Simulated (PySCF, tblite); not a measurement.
# C₆H₁₃As: geometry, infrared bands, NMR shifts, electronic excitations and core binding energies, part 2 of 2

tblite 0.8.0 and PySCF 2.14.0. Atoms count from 0. Earlier steps stand in the parts before.

### 7 NMR shieldings: mPW1PW91/pcSseg-1

Job settings and geometry (Å):

```
{"job": {"kind": "nmr", "xc": "mPW1PW91", "basis": "pcSseg-1", "pop": false}, "charge": 0, "multiplicity": 1}
C      2.683396     0.308992    -0.191134
C      1.597162    -0.735201     0.013278
C      0.196117    -0.159454     0.210917
C     -0.851245    -1.241993     0.480649
C     -2.239887    -0.612982     0.570431
As    -2.263069     0.912418    -0.722951
C     -0.313579     0.654556    -0.978092
H      2.530800     0.880445    -1.119819
H      3.679055    -0.155021    -0.252189
H      2.705138     1.030322     0.641993
H      1.847955    -1.357569     0.889669
H      1.575439    -1.425641    -0.849483
H      0.220733     0.512110     1.091629
H     -0.606951    -1.812130     1.392661
H     -0.823011    -1.965106    -0.354816
H     -2.446285    -0.221796     1.577069
H     -3.039740    -1.324601     0.322027
H     -2.095859     1.992255     0.346800
H     -0.171195     0.093933    -1.918046
H      0.185683     1.626821    -1.095639
```

With the program's defaults for keys left out, this is: GIAO mPW1PW91/pcSseg-1 NMR shielding, non-relativistic, gas phase.

Output:

```text
coarse grid: 70552 points
cycle   1  E = -2472.1458114263  dE = -2.932e-01  |g| = 7.761e-01  |ddm| = 3.975e+00
cycle   2  E = -2472.1178735540  dE =  2.794e-02  |g| = 7.164e-01  |ddm| = 9.244e-01
cycle   3  E = -2472.2011983309  dE = -8.332e-02  |g| = 1.545e-01  |ddm| = 6.908e-01
cycle   4  E = -2472.2072414700  dE = -6.043e-03  |g| = 3.896e-02  |ddm| = 1.986e-01
cycle   5  E = -2472.2075915793  dE = -3.501e-04  |g| = 8.098e-03  |ddm| = 3.739e-02
cycle   6  E = -2472.2076083371  dE = -1.676e-05  |g| = 1.469e-03  |ddm| = 9.658e-03
cycle   7  E = -2472.2076088287  dE = -4.916e-07  |g| = 5.427e-04  |ddm| = 2.034e-03
final grid: 150160 points
cycle   8  E = -2472.2077438712  dE = -1.621e-07  |g| = 6.624e-04  |ddm| = 3.344e-03
cycle   9  E = -2472.2077437877  dE =  8.352e-08  |g| = 8.721e-04  |ddm| = 1.379e-03
cycle  10  E = -2472.2077439819  dE = -1.942e-07  |g| = 6.615e-05  |ddm| = 8.080e-04
cycle  11  E = -2472.2077439829  dE = -1.072e-09  |g| = 1.418e-05  |ddm| = 7.503e-05
cycle  12  E = -2472.2077439830  dE = -4.366e-11  |g| = 3.690e-06  |ddm| = 1.748e-05
converged SCF energy = -2472.2077439830

GIAO shielding tensors (ppm)
atom      isotropic    diamagn.    paramagn.     s11        s22        s33       span
  0 C      168.095     245.384     -77.289    156.872    163.866    183.546     26.675
  1 C      152.532     245.755     -93.222    137.986    149.182    170.429     32.442
  2 C      132.420     248.293    -115.872    107.373    130.049    159.840     52.467
  3 C      142.696     247.606    -104.910    108.219    150.137    169.731     61.512
  4 C      164.329     247.293     -82.964    132.056    171.157    189.775     57.720
  5 As    1463.994    2873.612   -1409.618   1188.242   1571.958   1631.782    443.540
  6 C      154.588     248.206     -93.618    132.847    152.430    178.489     45.642
  7 H       30.157      29.531       0.626     25.125     30.238     35.107      9.983
  8 H       30.160      26.876       3.284     25.391     27.084     38.004     12.613
  9 H       30.473      29.390       1.084     26.220     28.622     36.577     10.357
 10 H       29.611      30.938      -1.328     23.418     29.717     35.699     12.281
 11 H       30.484      31.307      -0.823     25.963     30.383     35.105      9.142
 12 H       29.946      34.027      -4.081     26.259     29.192     34.385      8.126
 13 H       29.395      30.987      -1.592     23.603     28.496     36.086     12.483
 14 H       30.369      31.797      -1.429     25.257     29.793     36.055     10.798
 15 H       29.485      29.766      -0.282     23.919     26.925     37.610     13.691
 16 H       29.802      28.923       0.879     23.695     27.615     38.097     14.402
 17 H       27.915      29.614      -1.699     22.129     23.217     38.399     16.270
 18 H       30.750      31.364      -0.615     24.656     30.203     37.389     12.733
 19 H       29.456      31.376      -1.920     23.122     29.147     36.099     12.977
```

It took 97 s on 1 thread of Intel Xeon at 2.50GHz, shared host; peak memory 1.1 GiB.

This run: δ C2 51.1, C3 40.8, C1 31.0, C6 29.0, H17 3.40, H13 1.92 ppm.

### 8 X-ray photoelectron lines: SCAN, X2C

The job, as its differences from that of step 7:

```diff
@@ -1,2 +1,2 @@
-{"job": {"kind": "nmr", "xc": "mPW1PW91", "basis": "pcSseg-1", "pop": false}, "charge": 0, "multiplicity": 1}
+{"job": {"kind": "xps"}, "charge": 0, "multiplicity": 1}
 C      2.683396     0.308992    -0.191134
```

Level: delta-SCF UKS SCAN, pcX-2 on the ionised atom, pcseg-1 elsewhere, spin-free X2C.

Output:

```text
ground state, core basis on atom 0 (C), 207 functions
  cycle   1  E = -2491.71822541  |g| = 5.80e-01
  cycle   2  E = -2491.59509866  |g| = 8.73e-01
  cycle   3  E = -2491.81051672  |g| = 1.03e-01
  cycle   4  E = -2491.81356538  |g| = 4.10e-02
  cycle   5  E = -2491.81398299  |g| = 1.13e-02
  cycle   6  E = -2491.81401826  |g| = 3.20e-03
  cycle   7  E = -2491.81401932  |g| = 1.19e-03
  cycle   8  E = -2491.81401962  |g| = 4.55e-04
  E(ground) = -2491.72970641 Eh
hole in C 1s of atom 0
  cycle   1  E = -2480.57892432  |g| = 1.50e+00
  cycle   2  E = -2478.03962671  |g| = 2.28e+00
  cycle   3  E = -2480.93168481  |g| = 5.61e-01
  cycle   4  E = -2481.10654690  |g| = 2.42e-01
  cycle   5  E = -2481.13437950  |g| = 1.01e-01
  cycle   6  E = -2481.13880217  |g| = 3.99e-02
  cycle   7  E = -2481.13969877  |g| = 1.08e-02
  cycle   8  E = -2481.13976600  |g| = 4.31e-03
  cycle   9  E = -2481.13977351  |g| = 1.44e-03
  cycle  10  E = -2481.13977778  |g| = 6.94e-04
  cycle  11  E = -2481.13977876  |g| = 3.67e-04
  E(ion) = -2481.05455819 Eh   <S^2> = 0.7676   hole on atom = 1.000   binding energy = 290.486 eV
ground state, core basis on atom 1 (C), 207 functions
  cycle   1  E = -2491.81445364  |g| = 5.88e-02
  cycle   2  E = -2491.81439706  |g| = 2.53e-02
  cycle   3  E = -2491.81445831  |g| = 2.03e-02
  cycle   4  E = -2491.81455574  |g| = 1.74e-03
  cycle   5  E = -2491.81455761  |g| = 3.52e-04
  E(ground) = -2491.73031223 Eh
hole in C 1s of atom 1
  cycle   1  E = -2480.57145451  |g| = 1.51e+00
  cycle   2  E = -2479.01309598  |g| = 2.23e+00
  cycle   3  E = -2481.03369381  |g| = 4.37e-01
  cycle   4  E = -2481.11148572  |g| = 2.35e-01
  cycle   5  E = -2481.14054911  |g| = 8.30e-02
  cycle   6  E = -2481.14342418  |g| = 2.77e-02
  cycle   7  E = -2481.14383192  |g| = 7.90e-03
  cycle   8  E = -2481.14386918  |g| = 3.81e-03
  cycle   9  E = -2481.14387782  |g| = 1.36e-03
  cycle  10  E = -2481.14388164  |g| = 5.49e-04
  cycle  11  E = -2481.14388136  |g| = 3.56e-04
  E(ion) = -2481.05860270 Eh   <S^2> = 0.7688   hole on atom = 1.000   binding energy = 290.392 eV
ground state, core basis on atom 2 (C), 207 functions
  cycle   1  E = -2491.81514440  |g| = 5.89e-02
  cycle   2  E = -2491.81510421  |g| = 2.30e-02
  cycle   3  E = -2491.81513177  |g| = 2.00e-02
  cycle   4  E = -2491.81523214  |g| = 2.19e-03
  cycle   5  E = -2491.81523301  |g| = 5.51e-04
  cycle   6  E = -2491.81523389  |g| = 8.96e-05
  E(ground) = -2491.73098825 Eh
hole in C 1s of atom 2
  cycle   1  E = -2480.56363545  |g| = 1.52e+00
  cycle   2  E = -2479.38392644  |g| = 2.15e+00
  cycle   3  E = -2481.07411703  |g| = 3.87e-01
  cycle   4  E = -2481.12480295  |g| = 1.90e-01
  cycle   5  E = -2481.14266533  |g| = 7.44e-02
  cycle   6  E = -2481.14531692  |g| = 1.30e-02
  cycle   7  E = -2481.14539624  |g| = 7.56e-03
  cycle   8  E = -2481.14543187  |g| = 2.42e-03
  cycle   9  E = -2481.14543668  |g| = 1.57e-03
  cycle  10  E = -2481.14543610  |g| = 7.44e-04
  cycle  11  E = -2481.14543618  |g| = 1.80e-04
  E(ion) = -2481.06016474 Eh   <S^2> = 0.7706   hole on atom = 1.000   binding energy = 290.368 eV
ground state, core basis on atom 3 (C), 207 functions
  cycle   1  E = -2491.81520796  |g| = 5.83e-02
  cycle   2  E = -2491.81516420  |g| = 2.25e-02
  cycle   3  E = -2491.81518504  |g| = 2.06e-02
  cycle   4  E = -2491.81528769  |g| = 1.82e-03
  cycle   5  E = -2491.81528667  |g| = 4.98e-04
  E(ground) = -2491.73076390 Eh
hole in C 1s of atom 3
  cycle   1  E = -2480.56968512  |g| = 1.52e+00
  cycle   2  E = -2479.65248345  |g| = 1.98e+00
  cycle   3  E = -2481.08275025  |g| = 3.67e-01
  cycle   4  E = -2481.13000161  |g| = 1.61e-01
  cycle   5  E = -2481.14251926  |g| = 6.31e-02
  cycle   6  E = -2481.14441094  |g| = 1.24e-02
  cycle   7  E = -2481.14447792  |g| = 7.12e-03
  cycle   8  E = -2481.14450405  |g| = 2.33e-03
  cycle   9  E = -2481.14450790  |g| = 1.24e-03
  cycle  10  E = -2481.14450988  |g| = 7.28e-04
  cycle  11  E = -2481.14451089  |g| = 1.90e-04
  E(ion) = -2481.05889069 Eh   <S^2> = 0.7692   hole on atom = 1.000   binding energy = 290.396 eV
ground state, core basis on atom 4 (C), 207 functions
  cycle   1  E = -2491.81547027  |g| = 5.82e-02
  cycle   2  E = -2491.81541804  |g| = 2.35e-02
  cycle   3  E = -2491.81542221  |g| = 2.25e-02
  cycle   4  E = -2491.81555193  |g| = 2.92e-03
  cycle   5  E = -2491.81555496  |g| = 5.06e-04
  cycle   6  E = -2491.81555274  |g| = 8.71e-05
  E(ground) = -2491.73149335 Eh
hole in C 1s of atom 4
  cycle   1  E = -2480.56790594  |g| = 1.52e+00
  cycle   2  E = -2479.57960819  |g| = 2.00e+00
  cycle   3  E = -2481.08622663  |g| = 3.86e-01
  cycle   4  E = -2481.14153413  |g| = 1.63e-01
  cycle   5  E = -2481.15412820  |g| = 6.62e-02
  cycle   6  E = -2481.15631779  |g| = 1.61e-02
  cycle   7  E = -2481.15645018  |g| = 7.61e-03
  cycle   8  E = -2481.15648350  |g| = 2.41e-03
  cycle   9  E = -2481.15648788  |g| = 8.66e-04
  cycle  10  E = -2481.15648845  |g| = 3.96e-04
  E(ion) = -2481.07147605 Eh   <S^2> = 0.7719   hole on atom = 1.000   binding energy = 290.074 eV
ground state, core basis on atom 6 (C), 207 functions
  cycle   1  E = -2491.81547331  |g| = 5.70e-02
  cycle   2  E = -2491.81544561  |g| = 1.83e-02
  cycle   3  E = -2491.81539629  |g| = 2.23e-02
  cycle   4  E = -2491.81553041  |g| = 3.06e-03
  cycle   5  E = -2491.81553319  |g| = 5.50e-04
  cycle   6  E = -2491.81553312  |g| = 9.01e-05
  E(ground) = -2491.73118186 Eh
hole in C 1s of atom 6
  cycle   1  E = -2480.56862853  |g| = 1.52e+00
  cycle   2  E = -2479.53730035  |g| = 2.02e+00
  cycle   3  E = -2481.08773814  |g| = 3.86e-01
  cycle   4  E = -2481.14609223  |g| = 1.47e-01
  cycle   5  E = -2481.15655445  |g| = 5.70e-02
  cycle   6  E = -2481.15814107  |g| = 1.64e-02
  cycle   7  E = -2481.15827862  |g| = 6.83e-03
  cycle   8  E = -2481.15830431  |g| = 2.41e-03
  cycle   9  E = -2481.15830835  |g| = 9.99e-04
  cycle  10  E = -2481.15830949  |g| = 4.75e-04
  E(ion) = -2481.07294602 Eh   <S^2> = 0.7724   hole on atom = 1.000   binding energy = 290.025 eV
```

Wall time 6.5 min (1 thread of Intel Xeon at 2.50GHz, shared host); peak memory 0.79 GiB.

Binding energies by hole, beside the orbital energy of the ground state; the difference holds orbital relaxation and, for a density functional, its self-interaction error:

```csv
hole,stands for,environment,ΔSCF (eV),−ε (eV),⟨S²⟩
C1s on C0,C0,methyl carbon,290.49,273.4,0.768
C1s on C1,C1,sp3 CH2,290.39,273.6,0.769
C1s on C2,C2,sp3 CH in a ring,290.37,273.8,0.771
C1s on C3,C3,sp3 CH2 in a ring,290.40,273.7,0.769
C1s on C4,C4,sp3 CH2 bonded to As,290.07,273.7,0.772
C1s on C6,C6,sp3 CH2 bonded to As,290.03,273.7,0.772
```

### 9 Side by side: NMR shifts

Shifts (ppm) of some atoms, chosen among heavy atoms and hydrogens apart, with basis size and wall time:

```csv
run,C2,C1,C4,C0,H17,H10,As5,functions,time
PBE0/pcSseg-1,51.4,31.1,18.9,15.3,3.43,1.73,436,208,99 s
mPW1PW91/pcSseg-1,51.1,31.0,19.2,15.4,3.40,1.71,433,208,97 s
```

### 10 What came out

What follows sums up all 2 parts.

```
                                                              quantity                                                                 value
                             strongest single infrared mode (GFN2-xTB)                                                 1847 cm⁻¹, 806 km/mol
                                          zero-point energy (GFN2-xTB)                                                        108.5 kcal/mol
                                                           point group                                                                    C1
                                  rotational constants (main isotopes)                                                  3.68, 0.97, 0.81 GHz
                                ¹³C shifts against TMS (PBE0/pcSseg-1)                                51.4, 40.9, 31.1, 28.9, 18.9, 15.3 ppm
¹H shifts against TMS (PBE0/pcSseg-1, means over atoms taken as alike)  3.43, 1.94, 1.88, 1.84, 1.73, 1.52, 1.38, 1.06, 0.94, 0.83, 0.56 ppm
                              ⁷⁵As shifts against AsH3 (PBE0/pcSseg-1)                                                               436 ppm
                                       lowest singlet (PBE0/def2-SVPD)                                           5.92 eV (209 nm), f = 0.037
                              brightest single state of those computed                                          state 10, 7.98 eV, f = 0.125
                                                        lowest triplet                                                               5.06 eV
                                     vertical ionisation energy (ΔSCF)                                                               8.68 eV
                                      C1s binding energies, SCAN/pcX-2   C0 290.49, C3 290.40, C1 290.39, C2 290.37, C4 290.07, C6 290.03 eV
                                             range of the shift of As5                                                        433 to 436 ppm
```

In words: Relaxing lowered the energy by 0.150 eV in 58 steps; the close pair that moved most is As5–H17, from 1.564 to 1.515 Å (GFN2-xTB). All 54 modes are real, so the xTB geometry is a minimum. The strongest single mode, at 1847 cm⁻¹, moves mainly H17. GFN2-xTB is a fitted tight-binding method: band positions and strengths are rough. Its intensities can rank the bands wrongly. Over 3 steps the energy fell by 0.152 eV; of the close pairs, C0–H8 changed most, 1.053 to 1.100 Å (PBE0/def2-SVP). At PBE0/pcSseg-1: The largest span, 444 ppm, is at As5, where the paramagnetic term is -1399 ppm. The first singlet state (HOMO→LUMO 0.95) lies at 5.92 eV and is weak; of the 10 states computed, the strongest absorption comes from state 10 at 7.98 eV (the last computed, so partners may be missing). The lowest triplet lies 0.86 eV below the lowest singlet (triplets in Tamm-Dancoff, singlets in full TDDFT). ΔSCF puts the ionisation energy at 8.68 eV, 1.94 eV above −ε(HOMO). The C1s levels kept as sound span 0.46 eV, from C6 (sp3 CH2 bonded to As) up to C0 (methyl carbon). Across the 2 runs the shift of As5 moves most, between 433 (mPW1PW91/pcSseg-1) and 436 ppm (PBE0/pcSseg-1). Spin-orbit coupling is left out, which matters for shieldings and couplings at and beside the heavy atoms.
